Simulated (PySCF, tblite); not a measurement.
# C5H2BrN2P: geometry, infrared bands and NMR shifts

Aim: predict the infrared bands and NMR shifts of C5H2BrN2P (`N#Cc1cpcc(Br)n1`).

Computed with tblite 0.8.0 and PySCF 2.14.0, with density-fitted response routines of our own, on a single molecule in the gas phase. Atoms count from 0, in the outputs and in this text.

**1. The molecule as given**

11 atoms, charge 0, multiplicity 1; geometry from: force field or distance geometry start.

Bonds of the start (Å): N0–C1 1.15, C1–C2 1.45, C2–C3 1.40, C3–P4 1.84, P4–C5 1.84, C5–C6 1.39, C6–Br7 1.92, C6–N8 1.36, N8–C2 1.36, C3–H9 1.08, C5–H10 1.09.

**2. Geometry optimisation with GFN2-xTB**

The job: settings as JSON, then the geometry in Å.

```
{"job": {"kind": "relax", "xc": "GFN2-xTB", "basis": "xTB"}, "charge": 0, "multiplicity": 1}
N     -3.318200    -1.220100    -0.681300
C     -2.270600    -0.791600    -0.473300
C     -0.963700    -0.220800    -0.195200
C     -0.880000     1.179800    -0.172200
P      0.715700     2.034200     0.172600
C      1.785600     0.548400     0.359800
C      1.288800    -0.740200     0.243300
Br     2.549100    -2.162900     0.485400
N      0.018700    -1.143600    -0.011000
H     -1.756600     1.795000    -0.326500
H      2.836700     0.724600     0.572400
```

Started as:

```sh
$ OMP_NUM_THREADS=1 python probes_run.py task.json out
```

The driver reads the jobs from task.json and runs them one after another.

Standard output:

```text
step      E/eV     max force
  0    -655.22391    3.086
  1    -655.48617    1.696
  2    -655.49065    4.165
  3    -655.59727    1.190
  4    -655.61459    0.355
  5    -655.62352    0.278
  6    -655.63349    0.258
  7    -655.63739    0.196
  8    -655.63944    0.072
  9    -655.63970    0.053
 10    -655.63982    0.030
 11    -655.63993    0.026
 12    -655.64003    0.029
 13    -655.64010    0.022
 14    -655.64014    0.019
 15    -655.64019    0.019
 16    -655.64023    0.021
 17    -655.64027    0.018
 18    -655.64030    0.015
 19    -655.64033    0.018
 20    -655.64037    0.018
 21    -655.64040    0.016
 22    -655.64042    0.016
 23    -655.64043    0.014
 24    -655.64045    0.012
 25    -655.64047    0.016
 26    -655.64049    0.013
 27    -655.64050    0.008
```

Along the way:

```csv
step,energy from step 0 (eV),largest force (eV/Å)
0,0.0000,3.0859
1,-0.2623,1.6961
2,-0.2667,4.1647
3,-0.3734,1.1903
4,-0.3907,0.3555
5,-0.3996,0.2785
6,-0.4096,0.2579
7,-0.4135,0.1957
8,-0.4155,0.0723
9,-0.4158,0.0530
10,-0.4159,0.0300
11,-0.4160,0.0265
12,-0.4161,0.0289
13,-0.4162,0.0218
14,-0.4162,0.0192
15,-0.4163,0.0188
16,-0.4163,0.0206
17,-0.4164,0.0180
18,-0.4164,0.0149
19,-0.4164,0.0179
20,-0.4165,0.0179
21,-0.4165,0.0164
22,-0.4165,0.0162
23,-0.4165,0.0145
24,-0.4165,0.0124
25,-0.4166,0.0162
26,-0.4166,0.0126
27,-0.4166,0.0076
```

Close pairs (by a distance rule), those that changed most:

```csv
bond,before (Å),after (Å),change (Å)
C3–P4,1.843,1.738,-0.105
P4–C5,1.840,1.736,-0.104
C6–N8,1.357,1.307,-0.050
C2–N8,1.360,1.328,-0.033
C1–C2,1.453,1.427,-0.026
C2–C3,1.403,1.389,-0.014
N0–C1,1.151,1.144,-0.006
C5–H10,1.087,1.081,-0.005
```

The end geometry stands in the next job.

**3. Harmonic vibrations with GFN2-xTB**

The job: settings as JSON, then the geometry in Å.

```
{"job": {"kind": "ir", "xc": "GFN2-xTB", "basis": "xTB"}, "charge": 0, "multiplicity": 1}
N     -3.285504    -1.170854    -0.677182
C     -2.231848    -0.780730    -0.459760
C     -0.939500    -0.236933    -0.193381
C     -0.813254     1.145974    -0.150405
P      0.688629     1.963505     0.159564
C      1.719141     0.579370     0.349009
C      1.255303    -0.716948     0.240266
Br     2.507429    -2.150599     0.473630
N      0.036712    -1.117571    -0.008719
H     -1.698587     1.744924    -0.319706
H      2.766904     0.742533     0.560721
```

Standard output:

```text
mode    cm-1     km/mol
  1     102.4      5.05
  2     102.8      1.03
  3     121.1      2.15
  4     222.3      0.15
  5     244.7      5.77
  6     268.5      0.11
  7     346.2      3.77
  8     406.1      2.53
  9     454.8      4.52
 10     545.4      7.64
 11     574.5     11.44
 12     663.0      4.95
 13     761.9     21.67
 14     780.1     13.49
 15     827.0      0.04
 16     872.9      8.19
 17     885.0     11.63
 18     992.2      0.45
 19    1115.1     59.60
 20    1155.8      1.96
 21    1277.1     81.78
 22    1352.1      5.51
 23    1438.6    172.40
 24    1508.0    101.61
 25    2381.5    115.28
 26    3058.6      0.39
 27    3066.0      3.88
```

The strongest bands and the atoms that carry them (share of the mass-weighted mode):

```csv
cm⁻¹,km/mol,atoms
762,21.7,C6 53 %
780,13.5,"H10 44 %, H9 39 %"
885,11.6,"C5 50 %, C3 13 %, P4 12 %, N8 11 %"
1115,59.6,"H10 40 %, C2 17 %, C6 15 %"
1277,81.8,"C5 33 %, H10 26 %, C2 20 %, C6 12 %"
1439,172.4,"N8 46 %, C2 36 %"
1508,101.6,"C6 42 %, C2 19 %, C3 15 %, C5 13 %"
2382,115.3,"C1 60 %, N0 40 %"
```

**4. Shielding tensors: PBE0/pcSseg-1**

Settings changed since step 3:

```diff
@@ -1,2 +1,2 @@
-{"job": {"kind": "ir", "xc": "GFN2-xTB", "basis": "xTB"}, "charge": 0, "multiplicity": 1}
+{"job": {"kind": "nmr", "xc": "PBE0", "basis": "pcSseg-1"}, "charge": 0, "multiplicity": 1}
 N     -3.285504    -1.170854    -0.677182
```

Method: GIAO PBE0/pcSseg-1 NMR shielding, non-relativistic, gas phase.

Standard output:

```text
coarse grid: 54832 points
cycle   1  E = -3215.5274602005  dE =  4.919e-01  |g| = 8.445e-01  |ddm| = 3.873e+00
cycle   2  E = -3215.3697051662  dE =  1.578e-01  |g| = 1.052e+00  |ddm| = 1.413e+00
cycle   3  E = -3215.5588206893  dE = -1.891e-01  |g| = 4.576e-01  |ddm| = 1.154e+00
cycle   4  E = -3215.5991508302  dE = -4.033e-02  |g| = 1.235e-01  |ddm| = 3.772e-01
cycle   5  E = -3215.6022084421  dE = -3.058e-03  |g| = 3.934e-02  |ddm| = 1.373e-01
cycle   6  E = -3215.6025112181  dE = -3.028e-04  |g| = 1.122e-02  |ddm| = 4.025e-02
cycle   7  E = -3215.6025421194  dE = -3.090e-05  |g| = 3.572e-03  |ddm| = 1.386e-02
cycle   8  E = -3215.6025452392  dE = -3.120e-06  |g| = 8.302e-04  |ddm| = 4.087e-03
final grid: 113768 points
cycle   9  E = -3215.6025659721  dE =  4.484e-07  |g| = 1.573e-03  |ddm| = 2.799e-03
cycle  10  E = -3215.6025636056  dE =  2.366e-06  |g| = 3.391e-03  |ddm| = 4.708e-03
cycle  11  E = -3215.6025666066  dE = -3.001e-06  |g| = 2.560e-04  |ddm| = 3.218e-03
cycle  12  E = -3215.6025666198  dE = -1.319e-08  |g| = 8.221e-05  |ddm| = 2.654e-04
cycle  13  E = -3215.6025666213  dE = -1.535e-09  |g| = 9.117e-06  |ddm| = 7.448e-05
cycle  14  E = -3215.6025666213  dE = -1.455e-11  |g| = 4.853e-06  |ddm| = 1.431e-05
converged SCF energy = -3215.6025666213

GIAO shielding tensors (ppm)
atom      isotropic    diamagn.    paramagn.     s11        s22        s33       span
  0 N      -48.995     339.852    -388.846   -209.625   -185.536    248.177    457.802
  1 C       64.804     259.271    -194.467    -55.814    -40.550    290.774    346.588
  2 C       45.328     250.695    -205.367    -64.990     63.466    137.508    202.499
  3 C       26.364     260.541    -234.177   -141.864     38.268    182.688    324.552
  4 P       32.391     965.237    -932.846   -325.350    -90.685    513.208    838.558
  5 C       22.799     261.867    -239.068   -140.175     47.380    161.191    301.366
  6 C       16.500     247.561    -231.061    -67.518     30.958     86.061    153.579
  7 Br    1676.317    3120.764   -1444.446    948.386   1229.150   2851.416   1903.030
  8 N      -96.062     331.818    -427.880   -404.266   -142.966    259.046    663.313
  9 H       22.561      30.099      -7.538     18.591     21.276     27.816      9.225
 10 H       22.384      29.661      -7.277     18.065     19.168     29.919     11.854
```

Wall time 87 s (1 thread, shared host).

Shifts follow as δ = σ(reference) − σ, with reference shieldings (ppm) from runs at the same level and on the same kind of geometry: 1H TMS 31.72, 13C TMS 186.9, 15N NH3 267.7, 31P H3PO4 318.4, 79Br HBr 2622. The references are single molecules in the gas phase, so shifts against H2O, NH3, PH3, H3PO4 or CFCl3 are not on the usual liquid scales and can be off by tens of ppm.

```csv
atoms,environment,σ (ppm),δ (ppm),δ scaled to CDCl3
C6,aromatic carbon bearing bromine,16.5,170.4,149.6
C5,aromatic CH,22.8,164.1,158.3
C3,aromatic CH,26.4,160.6,154.8
C2,substituted aromatic carbon next to a ring nitrogen,45.3,141.6,136.3
C1,nitrile carbon,64.8,122.1,117.3
H10,hydrogen on an aromatic CH,22.38,9.33,8.90
H9,hydrogen on an aromatic CH,22.56,9.16,8.74
N8,pyridine-type ring nitrogen,-96.1,363.8,–
N0,nitrile nitrogen,-49.0,316.7,–
P4,"phosphorus bonded to 2 C, in a 6-membered ring",32.4,286.0,–
Br7,bromine bonded to C,1676,946,–
```

The scaled column applies a straight-line fit of computed shieldings to shifts measured in CDCl3, with any fitted terms for Cl, Br or S neighbours (root-mean-square error 0.16 ppm for H, 1.9 ppm for C).

The run also stored atomic charges by several schemes (e):

```csv
atoms,Mulliken,IAO,Hirshfeld,ESP fit
N0,-0.22,-0.20,-0.19,-0.33
C1,0.15,0.14,0.08,0.08
C2,0.14,0.11,0.08,0.55
C3,-0.34,-0.39,-0.10,-0.26
P4,0.59,0.48,0.18,0.00
C5,-0.30,-0.40,-0.11,0.09
C6,0.13,0.10,0.07,-0.03
Br7,-0.06,0.02,-0.01,-0.02
N8,-0.40,-0.25,-0.14,-0.35
```

Mayer bond orders: N0–C1 3.02, C1–C2 1.01, C2–C3 1.34, C3–P4 1.30, P4–C5 1.32, C5–C6 1.29, C6–Br7 1.05, C6–N8 1.52, N8–C2 1.46.

Ring of atoms C2, C3, P4, C5, C6, N8: NICS(0) -6.9, NICS(1) -10.2, NICS(1)zz -23.5 ppm (means of both faces).

**5. What came out**

```
                                 quantity                                  value
strongest single infrared mode (GFN2-xTB)                  1439 cm⁻¹, 172 km/mol
             zero-point energy (GFN2-xTB)                          36.5 kcal/mol
   13C shifts against TMS (PBE0/pcSseg-1)  170.4, 164.1, 160.6, 141.6, 122.1 ppm
    1H shifts against TMS (PBE0/pcSseg-1)                         9.33, 9.16 ppm
   15N shifts against NH3 (PBE0/pcSseg-1)                       363.8, 316.7 ppm
 31P shifts against H3PO4 (PBE0/pcSseg-1)                              286.0 ppm
  79Br shifts against HBr (PBE0/pcSseg-1)                                946 ppm
```

**Reading.** Over 27 steps the energy fell by 0.417 eV; of the close pairs, C3–P4 changed most, 1.843 to 1.738 Å. All 27 modes are real, so the xTB geometry is a minimum. The strongest single mode, at 1439 cm⁻¹, moves mainly N8 and C2. Unscaled tight-binding wavenumbers are off by several per cent, some by more. Its intensities can rank the bands wrongly. C6 stands next to heavy halogen, whose spin-orbit shielding this run leaves out, so the computed shift lies too far downfield, most of all for carbon beside Br or I. At PBE0/pcSseg-1: The largest span, 1903 ppm, is at Br7, where the paramagnetic term is -1444 ppm. NICS(1)zz of -24 ppm above the planar ring from C2 marks a diatropic (aromatic) ring current. Spin-orbit coupling is left out, which matters for shieldings and couplings at and beside the heavy atoms.
